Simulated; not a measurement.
## C₃H₇FSi, SMILES C=CC(F)[SiH3]: energies of removing a hydrogen, step by step

With the program's Python interface.

Notebook, run cell by cell (the value of a cell's last expression is shown):

```python
import dft as az
```

```python
def energy(molecule, charge=0, unpaired=0):
    calc = molecule.calculation().basis(gaussian='def2-TZVP').functional('r2scan0')
    if charge:
        calc = calc.charge(charge)
    if unpaired:
        calc = calc.spin('collinear', total=unpaired)
    return calc.run().report['free_energy_ev']

def without(molecule, index):
    rest = az.Crystal.molecule()
    for i, site in enumerate(molecule.cartesian_sites):
        if i != index:
            rest = rest.atom(site.symbol, site.position_ang)
    return rest
```

```python
geometry_ang = [
    ('C', (-0.4256, 1.6609, 1.1906)),
    ('C', (-0.4, 0.3822, 0.9619)),
    ('C', (-0.6051, -0.2773, -0.3948)),
    ('F', (-0.8282, 0.6573, -1.3363)),
    ('Si', (0.9125, -1.2434, -1.0203)),
    ('H', (-0.6655, 2.4174, 0.3646)),
    ('H', (-0.3244, 2.1218, 2.1787)),
    ('H', (-0.1803, -0.2527, 1.8075)),
    ('H', (-1.4208, -0.9459, -0.2672)),
    ('H', (0.6192, -1.9134, -2.2717)),
    ('H', (1.2691, -2.3013, -0.0073)),
    ('H', (2.126, -0.3607, -1.1715)),
]
system = az.Crystal.molecule()
for symbol, xyz in geometry_ang:
    system = system.atom(symbol, xyz)
```

```python
whole = energy(system, 0)
hydrogen = energy(az.Crystal.molecule().atom('H', (0, 0, 0)), 0, 1)
print(f'E(molecule) = {whole:.5f} eV, E(H) = {hydrogen:.5f} eV')
for index in [6, 7, 8]:
    radical = energy(without(system, index), 0, 1)
    print(f'H{index}: homolysis {96.485332 * (radical + hydrogen - whole):.1f} kJ/mol')
    anion = energy(without(system, index), -1)
    print(f'H{index}: loss of a proton {96.485332 * (anion - whole):.1f} kJ/mol')
```

    E(molecule) = -13816.22670 eV, E(H) = -13.60215 eV
    H6: homolysis 484.1 kJ/mol
    H6: loss of a proton 1739.2 kJ/mol
    H7: homolysis 470.7 kJ/mol
    H7: loss of a proton 1702.4 kJ/mol
    H8: homolysis 399.7 kJ/mol
    H8: loss of a proton 1627.2 kJ/mol

Reading the output:
- Total energies depend on the basis set; only differences at equal settings carry meaning.
- The geometry is a force-field or estimated start, not a minimum of this method, and the basis set is short of its limit. All parts are taken at fixed geometry, without zero-point energy.
- Anions want diffuse functions, which this basis lacks.
- The whole script took 2 min on 1 thread of Arm Neoverse V1 (shared host), peak memory 0.64 GiB.

(Lines on the test bed's own set-up are left out of the output.)
